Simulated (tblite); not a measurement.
**CH6FSi2 (SMILES F[C]([SiH3])[SiH3]): IPEA1-xTB**

Aim: the electronic atomisation energy of CH6FSi2 at IPEA1-xTB, from 5 runs. 

The results are computed with tblite 0.8.0.

12 further runs of the same task are left out: 12 set aside as unsound or not needed.

### 1 The molecule

The species is CH6FSi2 (10 atoms), meant as a doublet with charge 0. As SMILES, `F[C]([SiH3])[SiH3]`. The shape is that of a GFN2-xTB optimisation.

Bond lengths: F1–C2 1.360 Å, C2–Si3 1.877 Å, C2–Si4 1.877 Å, Si3–H5 1.466 Å, Si3–H6 1.467 Å, Si3–H7 1.460 Å, Si4–H8 1.466 Å, Si4–H9 1.460 Å, Si4–H10 1.467 Å. Some angles: F1–C2–Si3 113.4°, F1–C2–Si4 113.4°, Si3–C2–Si4 133.1°, C2–Si3–H5 109.5°, C2–Si3–H6 109.7°, C2–Si3–H7 106.0°, C2–Si4–H8 109.5°, C2–Si4–H9 106.0°, C2–Si4–H10 109.7°, H5–Si3–H6 108.6°.

### 2 Energy and gradient at IPEA1-xTB

Input file xtb_job.py:

```python
import json
import numpy as np
from ase import Atoms
from ase.units import Bohr
from tblite.ase import TBLite
from ase.units import kJ, mol as mol_
from ase.units import Debye

mol = Atoms(["F", "C", "Si", "Si", "H", "H", "H", "H", "H", "H"], positions=Bohr * np.array([
    [-2.708601, -2.065849, -1.318405],
    [-0.791984, -0.617222, -0.403457],
    [-0.773918, 2.683789, -1.702662],
    [1.264340, -2.312212, 1.938009],
    [-0.665221, 2.586449, -4.468616],
    [-3.096543, 3.997168, -0.953178],
    [1.457451, 3.908350, -0.638406],
    [2.305749, -4.596891, 0.768930],
    [3.252200, -0.530578, 2.635488],
    [-0.243472, -3.052985, 4.142299],
]))
start = mol.get_positions()

mol.calc = TBLite(
    method="IPEA1-xTB",
    charge=0,
    multiplicity=2,
    accuracy=0.1,
    spin_polarization=1.0,
    verbosity=0,
)
print(f"Energy: {mol.get_potential_energy() / (kJ / mol_):.6f} kJ/mol")
print(f"Dipole: {np.linalg.norm(mol.get_dipole_moment()) / Debye:.4f} D")
print("Charges:", np.round(mol.get_charges(), 4))
print("Forces (eV/angstrom):")
for a, F in zip(mol, mol.get_forces()):
    print(f"{a.symbol:<2} {F[0]:11.6f} {F[1]:11.6f} {F[2]:11.6f}")
json.dump(dict(energy=mol.get_potential_energy(), forces=mol.get_forces().tolist(), dipole=mol.get_dipole_moment().tolist(), charges=mol.get_charges().tolist(),
               symbols=mol.get_chemical_symbols(), start=start.tolist(), final=mol.positions.tolist()), open("results.json", "w"))
```

Run with:

```
$ python xtb_job.py
```

Log:

```text
Energy: -39170.537005 kJ/mol
Dipole: 1.4307 D
Charges: [-0.1093  0.0442  0.1656  0.1656 -0.0449 -0.0443 -0.0439 -0.0448 -0.0439
 -0.0443]
Forces (eV/angstrom):
F    -0.135436   -0.099887   -0.060611
C     0.378217    0.298303    0.194688
Si   -0.195358    0.338052   -0.279522
Si    0.105350   -0.392121    0.255842
H    -0.029036    0.071893    0.740961
H     0.644269   -0.323475   -0.226140
H    -0.521237   -0.235012   -0.266097
H    -0.256567    0.601432    0.352246
H    -0.434709   -0.441592   -0.127355
H     0.444507    0.182407   -0.584009
```

Wall time 0.51 s (1 thread of Intel Xeon at 2.50GHz (Skylake/Cascade Lake), shared host).

### 3 The C atom: a single-point energy at IPEA1-xTB

Input file run.py:

```python
import json
import numpy as np
from tblite.interface import Calculator
from tblite.interface import symbols_to_numbers

geometry = """
C      0.000000     0.000000     0.000000
"""
lines = [l.split() for l in geometry.strip().splitlines()]
symbols = [l[0] for l in lines]
numbers = np.array(symbols_to_numbers(symbols))
positions = np.array([l[1:4] for l in lines], float) / 0.52917721

xtb = Calculator("IPEA1-xTB", numbers, positions, charge=0, uhf=2)
xtb.set("verbosity", 0)
xtb.set("accuracy", 0.1)
xtb.add("spin-polarization", 1.0)
result = xtb.singlepoint()

print(f"total energy: {result.get('energy'):.8f} Eh")
eps = np.atleast_2d(result.get("orbital-energies")) * 27.211386
occ = np.atleast_2d(result.get("orbital-occupations"))
filled = occ.sum(axis=0) if eps.shape[0] == 1 else occ[0]
homo = np.nonzero(filled > 0.5)[0].max()
print(f"HOMO {eps[0, homo]:.4f} eV")
if homo + 1 < eps.shape[1]:
    print(f"LUMO {eps[0, homo + 1]:.4f} eV, gap {eps[0, homo + 1] - eps[0, homo]:.4f} eV")
mu = result.get("dipole") * 2.541746
print(f"dipole: {np.linalg.norm(mu):.4f} D, components " + " ".join(f"{c:.4f}" for c in mu))
q = result.get("charges")
print("Charges:", " ".join(f"{s}{i + 1}={c:+.4f}" for i, (s, c) in enumerate(zip(symbols, q))))
out = {k: np.asarray(result.get(k)).tolist() for k in ("energy", "gradient", "charges", "dipole", "orbital-energies", "orbital-occupations")}
out.update(symbols=symbols, positions=(positions * 0.529177210903).tolist())
json.dump(out, open("results.json", "w"))
```

Run the same way, it converges to -1.93940 Eh (log not shown).

### 4 The F atom: a single-point energy at IPEA1-xTB

Input file run.py:

```python
"""IPEA1-xTB single point"""
import json
import numpy as np
from tblite.interface import Calculator

symbols = ["F"]
numbers = np.array([9])
positions = np.array([  # bohr
    [0.000000, 0.000000, 0.000000],
])

xtb = Calculator("IPEA1-xTB", numbers, positions, charge=0, uhf=1)
xtb.set("accuracy", 0.1)
xtb.add("spin-polarization", 1.0)
result = xtb.singlepoint()

print(f"E(total): {result.get('energy') * 27.211386:.8f} eV")
eps = np.atleast_2d(result.get("orbital-energies")) * 27.211386
occ = np.atleast_2d(result.get("orbital-occupations"))
filled = occ.sum(axis=0) if eps.shape[0] == 1 else occ[0]
homo = np.nonzero(filled > 0.5)[0].max()
print("  MO   occupation   energy/eV")
for i in range(max(0, homo - 4), min(eps.shape[1], homo + 5)):
    print(f"{i + 1:4d} {filled[i]:10.4f} {eps[0, i]:12.4f}")
mu = result.get("dipole") * 2.541746
print(f"dipole: {np.linalg.norm(mu):.4f} D, components " + " ".join(f"{c:.4f}" for c in mu))
q = result.get("charges")
print("Charges:", " ".join(f"{s}{i + 1}={c:+.4f}" for i, (s, c) in enumerate(zip(symbols, q))))
out = {k: np.asarray(result.get(k)).tolist() for k in ("energy", "gradient", "charges", "dipole", "orbital-energies", "orbital-occupations")}
out.update(symbols=symbols, positions=(positions * 0.529177210903).tolist())
json.dump(out, open("results.json", "w"))
```

Run with:

```
$ python run.py
```

Log:

```text
------------------------------------------------------------
  cycle        total energy    energy error   density error
------------------------------------------------------------
      1     -5.247241238554  -5.2472412E+00   4.0824829E-01
      2     -5.247241238554  -8.8817842E-16   2.4494897E-01
      3     -5.247241238554   1.5987212E-14   1.4695469E-05
      4     -5.247241238554  -8.8817842E-16   1.3156408E-14
------------------------------------------------------------

 total:                                   0.001 sec
E(total): -142.78470678 eV
  MO   occupation   energy/eV
   1     1.0000     -28.4146
   2     1.0000     -18.2535
   3     1.0000     -18.2535
   4     1.0000     -18.2535
   5     0.0000      -6.9691
dipole: 0.0000 D, components -0.0000 0.0000 0.0000
Charges: F1=+0.0000
```

It took 0.29 s on 1 thread of Intel Xeon at 2.50GHz (Skylake/Cascade Lake), shared host.

### 5 The H atom: a single-point energy at IPEA1-xTB

Input file xtb_job.py:

```python
"""IPEA1-xTB single point"""
import json
import numpy as np
from tblite.interface import Calculator

symbols = ["H"]
numbers = np.array([1])
positions = np.array([  # bohr
    [0.000000, 0.000000, 0.000000],
])

tb = Calculator("IPEA1-xTB", numbers, positions, charge=0, uhf=1)
tb.set("accuracy", 0.1)
tb.add("spin-polarization", 1.0)
sp = tb.singlepoint()

print(f"E(total): {sp.get('energy') * 27.211386:.8f} eV")
eps = np.atleast_2d(sp.get("orbital-energies")) * 27.211386
occ = np.atleast_2d(sp.get("orbital-occupations"))
filled = occ.sum(axis=0) if eps.shape[0] == 1 else occ[0]
homo = np.nonzero(filled > 0.5)[0].max()
print("  MO   occupation   energy/eV")
for i in range(max(0, homo - 4), min(eps.shape[1], homo + 5)):
    print(f"{i + 1:4d} {filled[i]:10.4f} {eps[0, i]:12.4f}")
mu = sp.get("dipole") * 2.541746
print(f"|mu|: {np.linalg.norm(mu):.4f} D, components " + " ".join(f"{c:.4f}" for c in mu))
q = sp.get("charges")
print("Charges:", " ".join(f"{s}{i + 1}={c:+.4f}" for i, (s, c) in enumerate(zip(symbols, q))))
out = {k: np.asarray(sp.get(k)).tolist() for k in ("energy", "gradient", "charges", "dipole", "orbital-energies", "orbital-occupations")}
out.update(symbols=symbols, positions=(positions * 0.529177210903).tolist())
json.dump(out, open("results.json", "w"))
```

Run the same way, it converges to -0.42249 Eh (log not shown).

### 6 The Si atom: a single-point energy at IPEA1-xTB

Input file xtb_job.py:

```python
import json
import numpy as np
from tblite.interface import Calculator

symbols = ["Si"]
numbers = np.array([14])
positions = np.array([  # bohr
    [0.000000, 0.000000, 0.000000],
])

tb = Calculator("IPEA1-xTB", numbers, positions, charge=0, uhf=2)
tb.set("verbosity", 0)
tb.set("accuracy", 0.1)
tb.add("spin-polarization", 1.0)
res = tb.singlepoint()

print(f"Total energy: {res.get('energy') * 27.211386:.8f} eV")
eps = np.atleast_2d(res.get("orbital-energies")) * 27.211386
occ = np.atleast_2d(res.get("orbital-occupations"))
filled = occ.sum(axis=0) if eps.shape[0] == 1 else occ[0]
homo = np.nonzero(filled > 0.5)[0].max()
print("  MO   occupation   energy/eV")
for i in range(max(0, homo - 4), min(eps.shape[1], homo + 5)):
    print(f"{i + 1:4d} {filled[i]:10.4f} {eps[0, i]:12.4f}")
mu = res.get("dipole") * 2.541746
print(f"|mu|: {np.linalg.norm(mu):.4f} D, components " + " ".join(f"{c:.4f}" for c in mu))
q = res.get("charges")
print("Charges:", " ".join(f"{s}{i + 1}={c:+.4f}" for i, (s, c) in enumerate(zip(symbols, q))))
out = {k: np.asarray(res.get(k)).tolist() for k in ("energy", "gradient", "charges", "dipole", "orbital-energies", "orbital-occupations")}
out.update(symbols=symbols, positions=(positions * 0.529177210903).tolist())
json.dump(out, open("results.json", "w"))
```

Run with:

```
$ python xtb_job.py
```

Log:

```text
Total energy: -44.95862433 eV
  MO   occupation   energy/eV
   1     1.0000     -15.3225
   2     0.6667      -8.3397
   3     0.6667      -8.3397
   4     0.6667      -8.3397
   5     0.0000      -3.1401
   6     0.0000      -3.1401
   7     0.0000      -3.1401
   8     0.0000      -3.1401
|mu|: 0.0000 D, components 0.0000 0.0000 0.0000
Charges: Si1=+0.0000
```

Wall time 0.33 s (1 thread of Intel Xeon at 2.50GHz (Skylake/Cascade Lake), shared host).

### 7 Outcome

Level: IPEA1-xTB.

```
                                      quantity         value
                        molecule: total energy  -14.91927 Eh
                       molecule: dipole moment        1.43 D
            molecule: largest force on an atom    0.756 eV/Å
                          C atom: total energy   -1.93940 Eh
                         C atom: dipole moment        0.00 D
 C atom: HOMO energy (as the program lists it)     -11.01 eV
 C atom: LUMO energy (as the program lists it)      -4.73 eV
              C atom: largest force on an atom    0.000 eV/Å
                          F atom: total energy   -5.24724 Eh
                         F atom: dipole moment        0.00 D
 F atom: HOMO energy (as the program lists it)     -18.25 eV
 F atom: LUMO energy (as the program lists it)      -6.97 eV
              F atom: largest force on an atom    0.000 eV/Å
                          H atom: total energy   -0.42249 Eh
                         H atom: dipole moment        0.00 D
 H atom: HOMO energy (as the program lists it)     -12.47 eV
              H atom: largest force on an atom    0.000 eV/Å
                         Si atom: total energy   -1.65220 Eh
                        Si atom: dipole moment        0.00 D
Si atom: HOMO energy (as the program lists it)      -8.34 eV
Si atom: LUMO energy (as the program lists it)      -3.14 eV
             Si atom: largest force on an atom    0.000 eV/Å
                 electronic atomisation energy     51.520 eV
```

**Reading.** Taking the molecule apart into free atoms costs 51.52 eV (4971 kJ/mol), before zero-point energy and without spin-orbit coupling. The largest force (molecule) is 0.76 eV/Å: the shape isn't a stationary point for this species at this level. Tight-binding and semi-empirical models aren't fitted to free atoms, so this value can be far from the true one.
